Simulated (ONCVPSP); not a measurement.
**An ONCV potential for C, from input to tests**

Task: generate the file, and judge it by its errors in other configurations, its logarithmic derivatives, its ghosts and its cutoff.

The numbers are computed with ONCVPSP 4.0.1.1 (patched build) (PBEsol, scalar-relativistic, spin-unpolarised reference atom).

## 1. The design

Typed settings, in words:

* element: carbon (C, Z = 6)
* type: optimised norm-conserving Vanderbilt (ONCV)
* frozen core: [He]
* valence charge: 4
* reference configuration: 2s2 2p2
* partial waves: 2s: rc 0.80 bohr, ncon 3, nbas 8, qcut 6.5 1/bohr, 2 projectors, debl 2.2 Ha; 2p: rc 1.70 bohr, ncon 3, nbas 8, qcut 5.5 1/bohr, 2 projectors, debl 3.9 Ha; d scattering state at 0.08 Ha: rc 1.30 bohr, ncon 5, nbas 8, qcut 5.3 1/bohr, 2 projectors, debl 0.3 Ha
* local potential: polynomial inside 0.76 bohr (lpopt 1, dvloc0 6 Ha)
* core correction: not asked for

The outer shells as boxes (Hund's rule for the drawing; the calculation is spin-unpolarised):

```
[He] core
2s [↑↓]
2p [↑ ][↑ ][  ]
```

## 2. Generation

Input file C.dat:

```
# ATOM AND REFERENCE CONFIGURATION
# atsym  z   nc   nv     iexc    psfile
  C 6.00    1    2  -116133      upf
#
#   n    l    f
    1    0    2.00
    2    0    2.00
    2    1    2.00
#
# PSEUDOPOTENTIAL AND OPTIMIZATION
# lmax
    2
#
#   l,   rc,      ep,       ncon, nbas, qcut
    0    0.80    0.00    3    8    6.50
    1    1.70    0.00    3    8    5.50
    2    1.30    0.08    5    8    5.30
#
# LOCAL POTENTIAL
# lloc, lpopt,  rc(5),   dvloc0
    4    1    0.76    6.00
#
# VANDERBILT-KLEINMAN-BYLANDER PROJECTORs
# l, nproj, debl
    0    2    2.20
    1    2    3.90
    2    2    0.30
#
# MODEL CORE CHARGE
# icmod, fcfact, rcfact
    0    0.00    0.00
#
# LOG DERIVATIVE ANALYSIS
# epsh1, epsh2, depsh
   -2.00    5.00    0.02
#
# OUTPUT GRID
# rlmax, drl
    6.00    0.01
#
# TEST CONFIGURATIONS
# ncnf
    4
# nvcnf
#   n    l    f
    2
    2    0    2.00
    2    1    1.00
#
    2
    2    0    2.00
    2    1    0.00
#
    2
    2    0    1.00
    2    1    0.00
#
    2
    2    0    1.00
    2    1    2.00
#
```

Command:

```console
$ oncvpsp.x < C.dat > C.out
```

Output in C.out (without the consistency checks and plot data):

```text
ONCVPSP  (Optimized Norm-Conservinng Vanderbilt PSeudopotential)
scalar-relativistic version 4.0.1.1, modified

#   n    l    f        energy (Ha)
    1    0    2.00    -9.9974744E+00
    2    0    2.00    -5.0156560E-01
    2    1    2.00    -1.9233060E-01

Reference configufation results
  iterations    25
  all-electron total energy (Ha)   -3.75933575D+01

Begin loop to  construct optimized pseudo wave functions
and semi-local pseudopoentials for all angular momenta

   Wellstate for l =  0  n =  3
     eigenvalue =   1.6984
     asymptotic potential =   2.1984
     half-point radius =  2.1977

Calculating optimized projector #   1

 for l=   0

    Fraction of norm inside rc  0.097996
    Optimizing pswf for qcut=   6.51 a_B^-1,  ecut=  21.22 Ha
    Residual kinetic energy error=  6.33D-04 Ha

    Energy error per electron        Cutoff
         Ha          eV             Ha
         0.01000     0.27211       12.18
         0.00100     0.02721       19.60
         0.00010     0.00272      138.22
         0.00001     0.00027      480.59

Calculating optimized projector #   2

 for l=   0

    Fraction of norm inside rc  0.072182
    Optimizing pswf for qcut=   6.51 a_B^-1,  ecut=  21.22 Ha
    Residual kinetic energy error=  1.29D-02 Ha

    Energy error per electron        Cutoff
         Ha          eV             Ha
         0.01000     0.27211       36.36
         0.00100     0.02721      284.19
         0.00010     0.00272      481.23
         0.00001     0.00027      625.86

   Wellstate for l =  1  n =  5
     eigenvalue =   3.7077
     asymptotic potential =   4.2077
     half-point radius =  3.5851

Calculating optimized projector #   1

 for l=   1

    Fraction of norm inside rc  0.550044
    Optimizing pswf for qcut=   5.49 a_B^-1,  ecut=  15.09 Ha
    Residual kinetic energy error=  2.67D-04 Ha

    Energy error per electron        Cutoff
         Ha          eV             Ha
         0.01000     0.27211        9.89
         0.00100     0.02721       13.18
         0.00010     0.00272       30.12
         0.00001     0.00027       96.56

Calculating optimized projector #   2

 for l=   1

    Fraction of norm inside rc  0.139762
    Optimizing pswf for qcut=   5.49 a_B^-1,  ecut=  15.09 Ha
    Residual kinetic energy error=  1.08D-02 Ha

    Energy error per electron        Cutoff
         Ha          eV             Ha
         0.01000     0.27211       15.39
         0.00100     0.02721       61.31
         0.00010     0.00272      116.51

   Wellstate for l =  2  n =  3
     eigenvalue =   0.0800
     asymptotic potential =   0.5800
     half-point radius = 23.1455

   Wellstate for l =  2  n =  4
     eigenvalue =   0.3800
     asymptotic potential =   0.8800
     half-point radius = 11.0304

Calculating optimized projector #   1

 for l=   2

    Fraction of norm inside rc  0.000134
    Optimizing pswf for qcut=   5.30 a_B^-1,  ecut=  14.03 Ha
    Residual kinetic energy error=  9.51D-07 Ha

    Energy error per electron        Cutoff
         Ha          eV             Ha
         0.01000     0.27211        0.20
         0.00100     0.02721        0.63
         0.00010     0.00272        2.42
         0.00001     0.00027        6.74

Calculating optimized projector #   2

 for l=   2

    Fraction of norm inside rc  0.004472
    Optimizing pswf for qcut=   5.30 a_B^-1,  ecut=  14.03 Ha
    Residual kinetic energy error=  3.55D-05 Ha

    Energy error per electron        Cutoff
         Ha          eV             Ha
         0.01000     0.27211        1.57
         0.00100     0.02721        4.68
         0.00010     0.00272       10.68
         0.00001     0.00027       18.37

Construct Vanderbilt / Kleinmman-Bylander projectors

B matrix Hermiticity error, ll=   0
   1   2    7.8825E-05

  Orthonormal projector coefficients -4.0926E+02  3.6305E+00

B matrix Hermiticity error, ll=   1
   1   2    4.1003E-05

  Orthonormal projector coefficients -2.9310E+00 -8.9020E-01

B matrix Hermiticity error, ll=   2
   1   2    1.9080E-08

  Orthonormal projector coefficients -1.0002E+02 -1.1857E+00

Pseudoatom total energy   -5.316821

Diagnostic tests using Vanderbilt-Kleinman-Bylander pseudopotentials
  1 or more projectors used as specified by nproj input data

   l    rcore       rmatch      e in        delta e   norm test  slope test

   0   0.8037126   0.8281151  -0.5015656  -0.0000993   0.9998691   1.0001936
   0   0.8037126   0.8281151   1.6984344  -0.0004100   1.0000981   1.0000981

   1   1.7078368   1.7596904  -0.1923306  -0.0000583   0.9999438   0.9995835
   1   1.7078368   1.7596904   3.7076694  -0.0006625   1.0000498   1.0000498

   2   1.3047798   1.3443958   0.0800000   0.0000104   1.0000347   1.0000347
   2   1.3047798   1.3443958   0.3800000   0.0000131   1.0000430   1.0000430

 Testing for bound ghosts
   n   l    E NL Schr. Eq   E Basis Diag.   E Cutoff

       0                     -234.020901    535.03  WARNING - GHOST(-)
   1   0       -0.501665       -0.252201    535.03

   2   1       -0.192389       -0.184986    103.43

 Testing for highly-localized positive-energy ghosts
       l    <radius>/rc     E Basis Diag.   E Cutoff

       0        0.584181       78.073807    535.03  WARNING - GHOST(+)

       0        0.762727      239.334842    535.03  WARNING - GHOST(+)

       0        0.749377      360.524857    535.03  WARNING - GHOST(+)

       2        0.392915        3.175219    200.09  WARNING - GHOST(+)

Test configuration 0

   n   l     f        eae           eps        diff
   1   0  2.0000   -9.99747441
   2   0  2.0000   -0.50156560   -0.50166491   -9.93D-05
   2   1  2.0000   -0.19233060   -0.19238891   -5.83D-05

    Total energies and differences
      AE_ref= -3.75933575D+01  AE_tst= -3.75933575D+01  dif=  0.00D+00
      PS_ref= -5.31682121D+00  PS_tst= -5.31682121D+00  dif=  0.00D+00
      PSP excitation error=  0.00D+00

Test configuration 1

   n   l     f        eae           eps        diff
   1   0  2.0000  -10.54785737
   2   0  2.0000   -0.94151944   -0.94038717    1.13D-03
   2   1  1.0000   -0.62131130   -0.61795556    3.36D-03

    Total energies and differences
      AE_ref= -3.75933575D+01  AE_tst= -3.71968820D+01  dif=  3.96D-01
      PS_ref= -5.31682121D+00  PS_tst= -4.92141996D+00  dif=  3.95D-01
      PSP excitation error=  1.07D-03

Test configuration 2

   n   l     f        eae           eps        diff
   1   0  2.0000  -11.28617539
   2   0  2.0000   -1.47651988   -1.46733673    9.18D-03

    Total energies and differences
      AE_ref= -3.75933575D+01  AE_tst= -3.63142155D+01  dif=  1.28D+00
      PS_ref= -5.31682121D+00  PS_tst= -4.04817127D+00  dif=  1.27D+00
      PSP excitation error=  1.05D-02

Test configuration 3

   n   l     f        eae           eps        diff
   1   0  2.0000  -12.14149460
   2   0  1.0000   -2.05186602   -2.03561550    1.63D-02

    Total energies and differences
      AE_ref= -3.75933575D+01  AE_tst= -3.45515773D+01  dif=  3.04D+00
      PS_ref= -5.31682121D+00  PS_tst= -2.29786409D+00  dif=  3.02D+00
      PSP excitation error=  2.28D-02

Test configuration 4

   n   l     f        eae           eps        diff
   1   0  2.0000  -10.55760022
   2   0  1.0000   -0.94549462   -0.94755259   -2.06D-03
   2   1  2.0000   -0.62531636   -0.62555206   -2.36D-04

    Total energies and differences
      AE_ref= -3.75933575D+01  AE_tst= -3.68766818D+01  dif=  7.17D-01
      PS_ref= -5.31682121D+00  PS_tst= -4.59921988D+00  dif=  7.18D-01
      PSP excitation error= -9.26D-04
```

Run time: 5.3 s. Hardware: 1 thread of Neoverse-N1, shared host.

Partial waves on a coarse radial grid (AE all-electron, PS pseudo):

| r (bohr) | 2s AE | 2s PS | 2p AE | 2p PS |
| --- | --- | --- | --- | --- |
| 0.085 | -0.3102 | 0.0424 | 0.0356 | 0.0129 |
| 0.170 | -0.3387 | 0.0894 | 0.1127 | 0.0502 |
| 0.255 | -0.2343 | 0.1442 | 0.2045 | 0.1089 |
| 0.340 | -0.0758 | 0.2090 | 0.2966 | 0.1842 |
| 0.425 | 0.0954 | 0.2836 | 0.3819 | 0.2706 |
| 0.510 | 0.2577 | 0.3661 | 0.4572 | 0.3621 |
| 0.595 | 0.4012 | 0.4529 | 0.5217 | 0.4527 |
| 0.680 | 0.5223 | 0.5379 | 0.5756 | 0.5366 |
| 0.765 | 0.6200 | 0.6208 | 0.6193 | 0.6091 |
| 0.850 | 0.6954 | 0.6955 | 0.6530 | 0.6671 |
| 0.935 | 0.7504 | 0.7505 | 0.6777 | 0.7092 |
| 1.020 | 0.7875 | 0.7875 | 0.6943 | 0.7360 |
| 1.105 | 0.8091 | 0.8092 | 0.7039 | 0.7490 |
| 1.190 | 0.8179 | 0.8179 | 0.7075 | 0.7502 |
| 1.275 | 0.8161 | 0.8161 | 0.7061 | 0.7419 |
| 1.360 | 0.8058 | 0.8059 | 0.7004 | 0.7263 |
| 1.445 | 0.7888 | 0.7888 | 0.6912 | 0.7063 |
| 1.530 | 0.7666 | 0.7666 | 0.6792 | 0.6854 |
| 1.615 | 0.7406 | 0.7405 | 0.6649 | 0.6661 |
| 1.700 | 0.7117 | 0.7117 | 0.6489 | 0.6489 |
| 1.785 | 0.6810 | 0.6809 | 0.6315 | 0.6315 |
| 1.870 | 0.6491 | 0.6490 | 0.6130 | 0.6130 |
| 1.955 | 0.6166 | 0.6166 | 0.5938 | 0.5938 |
| 2.040 | 0.5841 | 0.5840 | 0.5741 | 0.5742 |
| 2.125 | 0.5518 | 0.5518 | 0.5542 | 0.5542 |
| 2.210 | 0.5201 | 0.5201 | 0.5341 | 0.5341 |

## 3. Transferability, from the output's test configurations

The tests as a table, with energies relative to 2s2 2p2.

```tsv
valence configuration	charge	ΔE all-electron (eV)	error AE − PS (meV)
2s2 2p1	+1	10.789	+29
2s2 2p0	+2	34.807	+286
2s1 2p0	+3	82.770	+620
2s1 2p2	+1	19.502	-25
```

## 4. Does it scatter like the atom?

Taken from the files of the generation run. The phase is arctan(r·R′/R) of the radial function R, unwrapped, with energies in Ha. A pole is an energy at which the radial function vanishes at the test radius. The pseudo phase is shifted by a multiple of π to meet the all-electron one at the reference energy. Levels narrower than the energy grid can be missing from the poles. The last column is the largest difference on the grid between −0.5 and +0.5 Ha.

```tsv
channel	radius (bohr)	reference (Ha)	poles AE	poles PS	window around the reference with phases within 0.05 rad (Ha)	largest difference near zero (rad)
s	0.81	-0.50	none	none	the whole range	0.000
p	1.73	-0.19	0.66	0.66	the whole range	0.001
d	1.32	0.08	none	3.12	below 3.1	0.000
```

Phases (rad) along the scan:

| E (Ha) | p AE | p PS | s AE | s PS |
| --- | --- | --- | --- | --- |
| -1.98 | 1.102 | 1.103 | 0.530 | 0.528 |
| -1.62 | 1.003 | 1.005 | 0.434 | 0.433 |
| -1.26 | 0.829 | 0.830 | 0.326 | 0.325 |
| -0.90 | 0.459 | 0.461 | 0.206 | 0.205 |
| -0.54 | -0.307 | -0.306 | 0.076 | 0.075 |
| -0.18 | -1.013 | -1.013 | -0.061 | -0.061 |
| 0.18 | -1.348 | -1.347 | -0.200 | -0.200 |
| 0.54 | -1.526 | -1.525 | -0.336 | -0.336 |
| 0.90 | -1.653 | -1.651 | -0.465 | -0.465 |
| 1.26 | -1.773 | -1.769 | -0.583 | -0.583 |
| 1.62 | -1.921 | -1.914 | -0.690 | -0.690 |
| 1.98 | -2.164 | -2.152 | -0.784 | -0.784 |
| 2.34 | -2.678 | -2.657 | -0.867 | -0.867 |
| 2.70 | -3.523 | -3.509 | -0.940 | -0.940 |
| 3.06 | -4.064 | -4.061 | -1.003 | -1.004 |
| 3.42 | -4.306 | -4.306 | -1.059 | -1.061 |
| 3.78 | -4.434 | -4.435 | -1.109 | -1.111 |
| 4.14 | -4.514 | -4.514 | -1.152 | -1.155 |
| 4.50 | -4.570 | -4.569 | -1.191 | -1.195 |
| 4.86 | -4.612 | -4.610 | -1.225 | -1.231 |

## 5. Plane-wave cutoff and ghosts

From the same output: the cutoffs (Ha) at which the residual kinetic energy of the hardest occupied pseudo-wave falls to 1 and 0.1 mHa per electron are 20 Ha and 138 Ha.

The program's own ghost test: GHOST(-) flagged for s at -6368.0 eV; GHOST(+) flagged for s at 2124.5 eV, s at 6512.6 eV, s at 9810.4 eV, d at 86.4 eV.

Cutoff (Ha) at which the first wave of each channel reaches a given error (Ha per electron):

| error | s | p | d |
| --- | --- | --- | --- |
| 1.0e-02 | 12.2 | 9.9 | 0.2 |
| 3.2e-03 | 15.7 | 11.6 | 0.4 |
| 1.0e-03 | 19.6 | 13.2 | 0.6 |
| 3.2e-04 | 39.1 | 14.8 | 1.3 |
| 1.0e-04 | 138.2 | 30.1 | 2.4 |
| 3.2e-05 | 308.0 | 72.4 | 4.1 |
| 1.0e-05 | 480.6 | 96.6 | 6.7 |

## 6. Outcome

| quantity | value |
| --- | --- |
| cutoffs for 1 and 0.1 mHa per electron, occupied waves | 20 Ha and 138 Ha |
| bound ghosts | s at -6368.03 eV |
| GHOST(+) flags | s at 2124 eV, s at 6513 eV, s at 9810 eV, d at 86 eV |
| largest test error (AE − PS) | +620 meV, for 2s1 2p0 |
| largest phase difference near zero energy, channels read | 0.001 rad |

What this shows: It has a bound ghost (s), a state that the atom doesn't have, and that rules the file out. By total energies transferability is poor: the largest error is 620 meV on 82.8 eV, for 2s1 2p0. That test lies far up in energy; among those under 40 eV, nearer to bonding, the largest error is 286 meV. It counts as of middling hardness, with 20 Ha needed at the looser tolerance. The tighter tolerance needs 138 Ha, and converged work needs a cutoff nearer that. At the looser tolerance the 2s wave is the slowest; 2p needs 13 Ha. Near zero energy the phases of the channels with partial waves agree within 0.001 rad. The program also flags highly localised states, GHOST(+) (s, d).
